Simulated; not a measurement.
**F2H5NSi2: molecular dynamics**

Aim: follow the molecule's vibrations and see whether its bonds hold. The start is relaxed first. Runs: 250 steps of 0.5 fs at constant energy, with velocities drawn for 300 K; 250 steps of 0.5 fs under a Langevin thermostat at 1500 K. SMILES of the start: N[Si](F)(F)[SiH3].

Method: RKS LDA/cc-pVDZ.

## Step 1: Starting point

Bond lengths: Si1–Si2 2.220 Å, Si2–H3 1.460 Å, Si2–H4 1.460 Å, Si2–H5 1.460 Å, Si1–F6 1.590 Å, Si1–N7 1.819 Å, N7–H8 1.060 Å, N7–H9 1.060 Å, Si1–F10 1.589 Å. Angles (14 of 15 angles, heavy atoms first): Si2–Si1–F6 109.5°, Si2–Si1–N7 109.5°, Si2–Si1–F10 109.5°, F6–Si1–N7 109.5°, F6–Si1–F10 109.5°, N7–Si1–F10 109.5°, Si1–Si2–H3 109.5°, Si1–Si2–H4 109.5°, Si1–Si2–H5 109.5°, Si1–N7–H8 120.0°, Si1–N7–H9 120.0°, H3–Si2–H4 109.4°, H3–Si2–H5 109.4°, H4–Si2–H5 109.4°.

As a file:

```xyz
10

Si    0.0000    0.0000    0.0000
Si    0.0000    0.0000    2.2200
H    -1.3148   -0.4067    2.7074
H     1.0096   -0.9353    2.7074
H     0.3052    1.3420    2.7074
F     1.4994    0.0000   -0.5295
N    -0.8572    1.4851   -0.6061
H    -1.8773    1.4300   -0.8888
H    -0.3367    2.4058   -0.6766
F    -0.7489   -1.2974   -0.5295
```

## Step 2: Preparing the start

input.yaml reads:

```yaml
crystal:
  periodic: [false, false, false]
  atoms:
    - { symbol: Si, position_ang: [0.0, 0.0, 0.0] }
    - { symbol: Si, position_ang: [0.0, 0.0, 2.22] }
    - { symbol: H, position_ang: [-1.3148, -0.4067, 2.7074] }
    - { symbol: H, position_ang: [1.0096, -0.9353, 2.7074] }
    - { symbol: H, position_ang: [0.3052, 1.342, 2.7074] }
    - { symbol: F, position_ang: [1.4994, 0.0, -0.5295] }
    - { symbol: "N", position_ang: [-0.8572, 1.4851, -0.6061] }
    - { symbol: H, position_ang: [-1.8773, 1.43, -0.8888] }
    - { symbol: H, position_ang: [-0.3367, 2.4058, -0.6766] }
    - { symbol: F, position_ang: [-0.7489, -1.2974, -0.5295] }
basis:
  gaussian: { orbitals: cc-pVDZ }
hamiltonian:
  xc: lda
relax:
  f_tol: 0.02
  max_steps: 40
```

Command:

```
dft run input.yaml --threads 4 --pin off --max-ram 5120MiB --backend cpu --events-out ev --progress --plain --runs-dir out
```

Log (excerpt; [...] marks lines left out):

```text
Warning: RAYON_NUM_THREADS=4 ignored (pool sized by the plan → 4); use --threads N
[...]
Functional definition: SPW92
[...]
1236 factors; their error is unknown
[...]
mean field -22652.73447759 eV, -832.4726374765 hartree, gradient 4.3e-5 eV, S^2 0.000000; 0 other end points of the search recorded, 0 dependent functions left out
[...]
reference -22652.73451548 eV, -832.4726388690 hartree; 29, 29 occupied and 74, 74 virtual orbitals, 1236 factors
relax step   1: F+E_penalty+E_count = -22652.73447759 eV  Δ(F+E_penalty+E_count) = +0.000e0 eV  max|allowed force component| = 3.486e0 eV/Å  Δτ_max = 0.0000 Å  (26 SCF iters, accepted)
[...]
relax step   5: F+E_penalty+E_count = -22653.22097732 eV  Δ(F+E_penalty+E_count) = -9.897e-3 eV  max|allowed force component| = 6.943e-1 eV/Å  Δτ_max = 0.1232 Å  (27 SCF iters, accepted)
[...]
relax step   9: F+E_penalty+E_count = -22653.23321539 eV  Δ(F+E_penalty+E_count) = -5.363e-4 eV  max|allowed force component| = 3.512e-2 eV/Å  Δτ_max = 0.0289 Å  (27 SCF iters, accepted)
[...]
relax step  13: F+E_penalty+E_count = -22653.23379439 eV  Δ(F+E_penalty+E_count) = -6.562e-5 eV  max|allowed force component| = 2.984e-2 eV/Å  Δτ_max = 0.0049 Å  (21 SCF iters, accepted)
[...]
relax step  16: F+E_penalty+E_count = -22653.23390433 eV  Δ(F+E_penalty+E_count) = +1.343e-5 eV  max|allowed force component| = 4.901e-2 eV/Å  Δτ_max = 0.0381 Å  (26 SCF iters, rejected (line search))
[...]
relax step  17: F+E_penalty+E_count = -22653.23395804 eV  Δ(F+E_penalty+E_count) = -4.028e-5 eV  max|allowed force component| = 1.191e-2 eV/Å  Δτ_max = 0.0188 Å  (27 SCF iters, accepted)
1236 factors; their error is unknown
mean field -22653.23395804 eV, -832.4909930445 hartree, gradient 1.6e-5 eV, S^2 0.000000; 1 other end points of the search recorded, 0 dependent functions left out
[...]
reference -22653.23399594 eV, -832.4909944374 hartree; 29, 29 occupied and 74, 74 virtual orbitals, 1236 factors
Total energy: -22653.23399594 eV, -832.4909944374 hartree
Atom 0 at    -0.005652     0.117429    -0.038969 Å, force     0.003729    -0.004786     0.002694 eV/Å
Atom 1 at     0.017211    -0.015012     2.277236 Å, force    -0.000454     0.001108     0.003117 eV/Å
Atom 2 at    -1.399974    -0.152511     2.783185 Å, force     0.000154    -0.000145    -0.000643 eV/Å
Atom 3 at     0.831185    -1.188176     2.765964 Å, force    -0.000130    -0.000112    -0.002062 eV/Å
Atom 4 at     0.600884     1.259068     2.842591 Å, force    -0.000381     0.000297    -0.000653 eV/Å
Atom 5 at     1.551313     0.244293    -0.528821 Å, force    -0.001042    -0.000765    -0.000468 eV/Å
Atom 6 at    -0.863207     1.371066    -0.833814 Å, force    -0.010774     0.010351    -0.000556 eV/Å
Atom 7 at    -1.889442     1.335823    -0.822696 Å, force     0.011913     0.003880    -0.000439 eV/Å
Atom 8 at    -0.526097     2.335363    -0.730213 Å, force    -0.004646    -0.009976    -0.000882 eV/Å
Atom 9 at    -0.636922    -1.283844    -0.602764 Å, force     0.001632     0.000149    -0.000109 eV/Å
Dipole moment:    -0.350342     0.477937     0.205700 e Å
```

Run time: 13 s. Hardware: 4 threads of AMD EPYC 7R43 (Zen 3), shared host; peak memory 0.17 GiB.

Relaxation path:

```csv
step,energy from step 1 (eV),largest force component (eV/Å)
1,0.0000,3.4864
2,-0.3865,1.8973
3,-0.4678,0.2387
4,-0.4766,0.2008
5,-0.4865,0.6943
6x,-0.4020,1.8992
7,-0.4938,0.2437
8,-0.4982,0.0751
9,-0.4987,0.0351
10,-0.4989,0.0244
11,-0.4992,0.0053
12,-0.4993,0.0628
13,-0.4993,0.0298
14,-0.4994,0.0058
15,-0.4994,0.0200
16x,-0.4994,0.0490
17,-0.4995,0.0119
```

Step 1 is the start. 2 steps were tried and not accepted (marked x).

After: Bond lengths: Si1–Si2 2.320 Å, Si2–H3 1.511 Å, Si2–H4 1.509 Å, Si2–H5 1.511 Å, Si1–F6 1.637 Å, Si1–N7 1.714 Å, N7–H8 1.027 Å, N7–H9 1.027 Å, Si1–F10 1.637 Å. Angles (14 of 15 angles, heavy atoms first): Si2–Si1–F6 107.1°, Si2–Si1–N7 120.6°, Si2–Si1–F10 107.4°, F6–Si1–N7 106.3°, F6–Si1–F10 109.3°, N7–Si1–F10 105.9°, Si1–Si2–H3 109.3°, Si1–Si2–H4 111.9°, Si1–Si2–H5 109.2°, Si1–N7–H8 118.0°, Si1–N7–H9 118.4°, H3–Si2–H4 109.1°, H3–Si2–H5 108.3°, H4–Si2–H5 109.0°.

## Step 3: Run 1

250 steps of 0.5 fs at constant energy, with velocities drawn for 300 K, from the relaxed start.

input.yaml reads:

```yaml
crystal:
  periodic: [false, false, false]
  atoms:
    - { symbol: Si, position_ang: [-0.005652, 0.117429, -0.038969] }
    - { symbol: Si, position_ang: [0.017211, -0.015012, 2.277236] }
    - { symbol: H, position_ang: [-1.399974, -0.152511, 2.783185] }
    - { symbol: H, position_ang: [0.831185, -1.188176, 2.765964] }
    - { symbol: H, position_ang: [0.600884, 1.259068, 2.842591] }
    - { symbol: F, position_ang: [1.551313, 0.244293, -0.528821] }
    - { symbol: "N", position_ang: [-0.863207, 1.371066, -0.833814] }
    - { symbol: H, position_ang: [-1.889442, 1.335823, -0.822696] }
    - { symbol: H, position_ang: [-0.526097, 2.335363, -0.730213] }
    - { symbol: F, position_ang: [-0.636922, -1.283844, -0.602764] }
basis:
  gaussian: { orbitals: cc-pVDZ }
hamiltonian:
  xc: lda
md:
  timestep: 0.5
  n_steps: 250
  ensemble: nve
  temperature: 300.0
  initial_velocities: maxwell_boltzmann
  seed: 37991
```

Command:

```
dft run input.yaml --threads 4 --pin off --max-ram 5120MiB --backend cpu --events-out ev --progress --plain --runs-dir out
```

Log (excerpt; [...] marks lines left out):

```text
Warning: RAYON_NUM_THREADS=4 ignored (pool sized by the plan → 4); use --threads N
[...]
[... 1 set-up line as earlier in the session ...]
[...]
1236 factors; their error is unknown
[...]
mean field -22653.23396402 eV, -832.4909932642 hartree, gradient 6.0e-5 eV, S^2 0.000000; 0 other end points of the search recorded, 0 dependent functions left out
[...]
reference -22653.23400213 eV, -832.4909946647 hartree; 29, 29 occupied and 74, 74 virtual orbitals, 1236 factors
md step     0: t =     0.00 fs  T =   300.0 K  F+E_penalty+E_count = -22653.23396402 eV  E_kin = 0.310224 eV  conserved = -22652.92374002 eV  (26 SCF iters)
[...]
md step    19: t =     9.50 fs  T =   213.3 K  F+E_penalty+E_count = -22653.14415440 eV  E_kin = 0.220557 eV  conserved = -22652.92359712 eV  (28 SCF iters)
[...]
md step    38: t =    19.00 fs  T =   136.1 K  F+E_penalty+E_count = -22653.06341048 eV  E_kin = 0.140719 eV  conserved = -22652.92269195 eV  (29 SCF iters)
[...]
md step    57: t =    28.50 fs  T =    92.0 K  F+E_penalty+E_count = -22653.01755403 eV  E_kin = 0.095089 eV  conserved = -22652.92246553 eV  (29 SCF iters)
[...]
md step    74: t =    37.00 fs  T =   105.0 K  F+E_penalty+E_count = -22653.03132385 eV  E_kin = 0.108586 eV  conserved = -22652.92273789 eV  (29 SCF iters)
md step    75: t =    37.50 fs  T =   124.2 K  F+E_penalty+E_count = -22653.05128099 eV  E_kin = 0.128419 eV  conserved = -22652.92286225 eV  (28 SCF iters)
```

## Step 4: The log goes on: dynamics from the start

Output, continued (excerpt; [...] marks lines left out):

```text
md step    76: t =    38.00 fs  T =   144.2 K  F+E_penalty+E_count = -22653.07209550 eV  E_kin = 0.149122 eV  conserved = -22652.92297396 eV  (28 SCF iters)
[...]
md step   100: t =    50.00 fs  T =   132.9 K  F+E_penalty+E_count = -22653.06007010 eV  E_kin = 0.137417 eV  conserved = -22652.92265280 eV  (28 SCF iters)
[...]
md step   124: t =    62.00 fs  T =   202.3 K  F+E_penalty+E_count = -22653.13263054 eV  E_kin = 0.209143 eV  conserved = -22652.92348720 eV  (29 SCF iters)
[...]
md step   148: t =    74.00 fs  T =   144.8 K  F+E_penalty+E_count = -22653.07226405 eV  E_kin = 0.149725 eV  conserved = -22652.92253953 eV  (29 SCF iters)
[...]
md step   172: t =    86.00 fs  T =   205.8 K  F+E_penalty+E_count = -22653.13610551 eV  E_kin = 0.212855 eV  conserved = -22652.92325095 eV  (30 SCF iters)
md step   173: t =    86.50 fs  T =   219.3 K  F+E_penalty+E_count = -22653.15018422 eV  E_kin = 0.226770 eV  conserved = -22652.92341383 eV  (30 SCF iters)
```

## Step 5: More of the same log: dynamics from the start

Output, continued (excerpt; [...] marks lines left out):

```text
md step   174: t =    87.00 fs  T =   225.7 K  F+E_penalty+E_count = -22653.15693727 eV  E_kin = 0.233399 eV  conserved = -22652.92353839 eV  (30 SCF iters)
[...]
md step   193: t =    96.50 fs  T =   136.1 K  F+E_penalty+E_count = -22653.06350006 eV  E_kin = 0.140723 eV  conserved = -22652.92277755 eV  (29 SCF iters)
[...]
md step   212: t =   106.00 fs  T =   129.9 K  F+E_penalty+E_count = -22653.05671198 eV  E_kin = 0.134359 eV  conserved = -22652.92235302 eV  (29 SCF iters)
[...]
md step   231: t =   115.50 fs  T =   156.6 K  F+E_penalty+E_count = -22653.08466613 eV  E_kin = 0.161921 eV  conserved = -22652.92274557 eV  (30 SCF iters)
[...]
md step   249: t =   124.50 fs  T =   246.0 K  F+E_penalty+E_count = -22653.17791753 eV  E_kin = 0.254377 eV  conserved = -22652.92354024 eV  (30 SCF iters)
[...]
Atom 0 at    -0.033706     0.122411    -0.046807 Å, force    -0.220594    -0.525931    -0.136641 eV/Å
Atom 1 at     0.003785     0.061443     2.283302 Å, force     0.383718     0.112886    -0.384125 eV/Å
Atom 2 at    -1.316463    -0.195006     2.913681 Å, force    -0.373506    -0.026257     0.133000 eV/Å
Atom 3 at     0.964203    -1.020133     2.659211 Å, force     0.097572    -0.259451     0.057099 eV/Å
Atom 4 at     0.607612     1.338527     2.798736 Å, force    -0.074296     0.165123     0.037328 eV/Å
Atom 5 at     1.533339     0.103024    -0.554465 Å, force    -0.187422     0.148417     0.004162 eV/Å
Atom 6 at    -0.886467     1.463738    -0.689125 Å, force     0.194333    -0.335463     0.181594 eV/Å
Atom 7 at    -1.053025     1.582838    -1.688144 Å, force    -0.008387     0.007470    -0.259379 eV/Å
Atom 8 at    -1.433794     2.119255    -0.122513 Å, force     0.088052    -0.163859     0.075628 eV/Å
Atom 9 at    -0.548543    -1.343804    -0.666434 Å, force     0.100531     0.877065     0.291334 eV/Å
Dipole moment:    -0.422051     0.508417     0.104391 e Å
```

Run time: 2.7 min. Hardware: 4 threads of AMD EPYC 7R43 (Zen 3), shared host; peak memory 0.16 GiB.

## Step 6: The trajectory

The trajectory, every 18 steps (energies from step 0):

| time (fs) | T (K) | potential energy change (meV/atom) | total energy change (meV/atom) |
| --- | --- | --- | --- |
| 0.0 | 300 | 0.0 | 0.00 |
| 9.0 | 228 | 7.5 | 0.01 |
| 18.0 | 168 | 13.7 | 0.08 |
| 27.0 | 104 | 20.4 | 0.12 |
| 36.0 | 77 | 23.2 | 0.12 |
| 45.0 | 154 | 15.2 | 0.08 |
| 54.0 | 167 | 13.8 | 0.08 |
| 63.0 | 214 | 8.9 | 0.03 |
| 72.0 | 232 | 7.0 | 0.02 |
| 81.0 | 138 | 16.9 | 0.11 |
| 90.0 | 128 | 17.9 | 0.14 |
| 99.0 | 98 | 21.0 | 0.13 |
| 108.0 | 194 | 11.0 | 0.06 |
| 117.0 | 205 | 9.8 | 0.06 |
| 125.0 | 261 | 4.1 | 0.01 |

time (fs), T (K) and a bar:
```
      0.0        300 ##############################
      5.5        165 ##########
     11.0        134 #####
     16.5        210 #################
     21.5        143 #######
     27.0        104 #
     32.5        164 ##########
     38.0        144 #######
     43.5        106 #
     49.0        168 ##########
     54.5        185 #############
     60.0        113 ##
     65.0        168 ###########
     70.5        236 #####################
     76.0        148 #######
     81.5        121 ####
     87.0        226 ###################
     92.5        180 ############
     98.0         97 
    103.5        202 ###############
    108.5        216 ##################
    114.0        131 #####
    119.5        213 #################
    125.0        261 ########################
```

Maxima of the velocity power spectrum (cm⁻¹, relative height; resolution about 530 cm⁻¹): 800 (37), 2130 (82).

## Step 7: Positions and forces

Extended XYZ, with forces in eV/Å:

```xyz
10
time_fs=15.5 T=218 dE=0.0848
Si    0.005    0.144   -0.025   -0.426   -0.171   -0.218
Si    0.030   -0.036    2.320   -0.074    0.142   -0.278
H    -1.391   -0.232    2.781   -0.054    0.019    0.014
H     0.847   -1.201    2.798    0.085   -0.148   -0.064
H     0.591    1.200    2.977   -0.016    0.091   -0.045
F     1.553    0.234   -0.543    0.180    0.078    0.092
N    -0.892    1.322   -0.875   -0.535    0.181   -0.114
H    -1.847    1.216   -1.283    0.835   -0.117    0.464
H    -0.531    2.271   -0.956   -0.001    0.318   -0.034
F    -0.656   -1.230   -0.615    0.007   -0.394    0.184
10
time_fs=31.0 T=178 dE=0.1262
Si   -0.004    0.164   -0.025    0.718    0.191    0.050
Si    0.039   -0.051    2.344   -0.307    0.289   -0.870
H    -1.378   -0.280    2.790   -0.084   -0.056    0.069
H     0.875   -1.246    2.655    0.192   -0.164    0.140
H     0.544    1.204    2.997    0.132    0.035    0.059
F     1.568    0.231   -0.544   -0.273   -0.132    0.303
N    -0.893    1.332   -0.890   -0.022    0.153    0.443
H    -1.569    0.854   -1.474   -0.539   -0.070   -0.505
H    -0.696    2.290   -1.188    0.171   -0.118    0.189
F    -0.675   -1.217   -0.608    0.013   -0.129    0.121
10
time_fs=47.0 T=224 dE=0.0791
Si    0.015    0.187   -0.028   -1.095   -0.599   -0.150
Si    0.035   -0.055    2.314    0.311    0.139   -0.309
H    -1.324   -0.374    2.858   -0.165    0.027   -0.002
H     0.962   -1.211    2.603   -0.032   -0.063   -0.067
H     0.632    1.137    3.022   -0.091    0.086   -0.026
F     1.571    0.215   -0.515    0.450   -0.029   -0.058
N    -0.955    1.322   -0.892    0.494    0.569    0.330
H    -1.348    0.900   -1.744   -0.012    0.046   -0.023
H    -0.546    2.257   -1.088   -0.281   -0.410    0.051
F    -0.686   -1.215   -0.581    0.421    0.233    0.255
10
time_fs=62.5 T=212 dE=0.0910
Si   -0.017    0.178   -0.038    0.913    0.601    0.223
Si    0.041   -0.048    2.262    0.036    0.287   -0.056
H    -1.309   -0.375    2.818   -0.202   -0.058    0.033
H     0.961   -1.216    2.458    0.105   -0.110    0.086
H     0.578    1.161    2.982    0.065    0.029    0.006
F     1.597    0.194   -0.486   -0.791   -0.023    0.099
N    -0.984    1.337   -0.860    0.111   -0.182   -0.613
H    -1.141    1.053   -1.856   -0.027    0.057    0.599
H    -0.551    2.262   -0.896    0.032    0.501    0.076
F    -0.660   -1.211   -0.535   -0.243   -1.104   -0.453
10
time_fs=78.0 T=217 dE=0.0856
Si   -0.015    0.190   -0.039   -0.889   -0.699   -0.210
Si    0.046   -0.031    2.216   -0.114    0.247    0.269
H    -1.320   -0.375    2.712   -0.233   -0.027    0.176
H     0.955   -1.195    2.427    0.195   -0.201    0.103
H     0.578    1.183    2.925    0.035    0.063    0.086
F     1.561    0.171   -0.453    0.510   -0.032   -0.413
N    -0.952    1.388   -0.828    0.132    0.027    0.480
H    -1.137    1.212   -1.811   -0.187   -0.082   -0.602
H    -0.858    2.399   -0.655    0.125   -0.255    0.113
F    -0.642   -1.287   -0.525    0.427    0.959   -0.001
10
time_fs=94.0 T=211 dE=0.0924
Si   -0.051    0.162   -0.057    0.833    0.385   -0.041
Si    0.039   -0.007    2.207    0.131    0.167    0.578
H    -1.306   -0.325    2.773   -0.263   -0.058    0.129
H     0.974   -1.151    2.505   -0.002   -0.059   -0.067
H     0.588    1.201    2.929   -0.024    0.075   -0.071
F     1.554    0.144   -0.460   -0.270    0.008   -0.158
N    -0.914    1.418   -0.804   -0.125    0.444    0.575
H    -1.254    1.456   -1.772    0.094    0.042    0.153
H    -0.992    2.298   -0.254   -0.061   -0.458   -0.599
F    -0.587   -1.291   -0.529   -0.312   -0.546   -0.502
10
time_fs=109.5 T=244 dE=0.0584
Si   -0.044    0.148   -0.072   -0.059   -0.266    0.636
Si    0.023    0.024    2.247    0.102    0.226   -0.335
H    -1.292   -0.264    2.886   -0.327   -0.066    0.099
H     0.952   -1.128    2.496    0.135   -0.051    0.129
H     0.561    1.308    2.824    0.091   -0.007    0.074
F     1.537    0.119   -0.493    0.216    0.072   -0.277
N    -0.898    1.452   -0.746   -0.020   -0.530   -0.813
H    -1.210    1.563   -1.723    0.194   -0.133    0.288
H    -1.194    2.210   -0.152   -0.210    0.523    0.447
F    -0.559   -1.327   -0.583   -0.122    0.232   -0.247
10
time_fs=125.0 T=261 dE=0.0407
Si   -0.034    0.122   -0.047   -0.221   -0.526   -0.137
Si    0.004    0.061    2.283    0.384    0.113   -0.384
H    -1.317   -0.195    2.914   -0.373   -0.026    0.133
H     0.964   -1.020    2.659    0.098   -0.260    0.057
H     0.608    1.339    2.799   -0.074    0.165    0.037
F     1.533    0.103   -0.554   -0.187    0.148    0.004
N    -0.886    1.464   -0.689    0.194   -0.336    0.182
H    -1.053    1.583   -1.688   -0.008    0.007   -0.259
H    -1.434    2.119   -0.122    0.088   -0.164    0.076
F    -0.548   -1.344   -0.666    0.101    0.877    0.291
```

Reading of run 1. The temperature starts at 300 K and averages 175 K in the second half, where it ranges from 94 to 261 K; a mean near half the start is what vibrations about a minimum give, since they share energy equally between motion and strain. The total energy strays from its start by at most 0.16 meV/atom, 0.9 % of the mean kinetic energy, which is good for a step of 0.5 fs. The bonds all hold.

## Step 8: Run 2

250 steps of 0.5 fs under a Langevin thermostat at 1500 K, starting from the last frame of an earlier run, with new velocities.

input.yaml reads:

```yaml
crystal:
  periodic: [false, false, false]
  atoms:
    - { symbol: Si, position_ang: [-0.033706, 0.122411, -0.046807] }
    - { symbol: Si, position_ang: [0.003785, 0.061443, 2.283302] }
    - { symbol: H, position_ang: [-1.316463, -0.195006, 2.913681] }
    - { symbol: H, position_ang: [0.964203, -1.020133, 2.659211] }
    - { symbol: H, position_ang: [0.607612, 1.338527, 2.798736] }
    - { symbol: F, position_ang: [1.533339, 0.103024, -0.554465] }
    - { symbol: "N", position_ang: [-0.886467, 1.463738, -0.689125] }
    - { symbol: H, position_ang: [-1.053025, 1.582838, -1.688144] }
    - { symbol: H, position_ang: [-1.433794, 2.119255, -0.122513] }
    - { symbol: F, position_ang: [-0.548543, -1.343804, -0.666434] }
basis:
  gaussian: { orbitals: cc-pVDZ }
hamiltonian:
  xc: lda
md:
  timestep: 0.5
  n_steps: 250
  ensemble: nvt_langevin
  temperature: 1500.0
  initial_velocities: maxwell_boltzmann
  seed: 807934
  friction: 0.05
```

Command:

```
dft run input.yaml --threads 4 --pin off --max-ram 5120MiB --backend cpu --events-out ev --progress --plain --runs-dir out
```

Log (excerpt; [...] marks lines left out):

```text
Warning: RAYON_NUM_THREADS=4 ignored (pool sized by the plan → 4); use --threads N
[...]
[... 1 set-up line as earlier in the session ...]
[...]
1236 factors; their error is unknown
[...]
mean field -22653.19332234 eV, -832.4894997101 hartree, gradient 1.4e-5 eV, S^2 0.000000; 0 other end points of the search recorded, 0 dependent functions left out
[...]
reference -22653.19336000 eV, -832.4895010939 hartree; 29, 29 occupied and 74, 74 virtual orbitals, 1236 factors
md step     0: t =     0.00 fs  T =  1350.0 K  F+E_penalty+E_count = -22653.19332234 eV  E_kin = 1.745010 eV  (28 SCF iters)
[...]
md step    31: t =    15.50 fs  T =  1203.8 K  F+E_penalty+E_count = -22652.47144079 eV  E_kin = 1.556068 eV  (28 SCF iters)
[...]
md step    62: t =    31.00 fs  T =  1247.4 K  F+E_penalty+E_count = -22652.62670732 eV  E_kin = 1.612384 eV  (29 SCF iters)
[...]
md step    93: t =    46.50 fs  T =  2071.1 K  F+E_penalty+E_count = -22651.42726952 eV  E_kin = 2.677056 eV  (30 SCF iters)
[...]
md step   122: t =    61.00 fs  T =  1116.1 K  F+E_penalty+E_count = -22651.59489511 eV  E_kin = 1.442608 eV  (29 SCF iters)
md step   123: t =    61.50 fs  T =  1116.8 K  F+E_penalty+E_count = -22651.60439052 eV  E_kin = 1.443511 eV  (29 SCF iters)
```

(Part 1 of 2 ends here.)
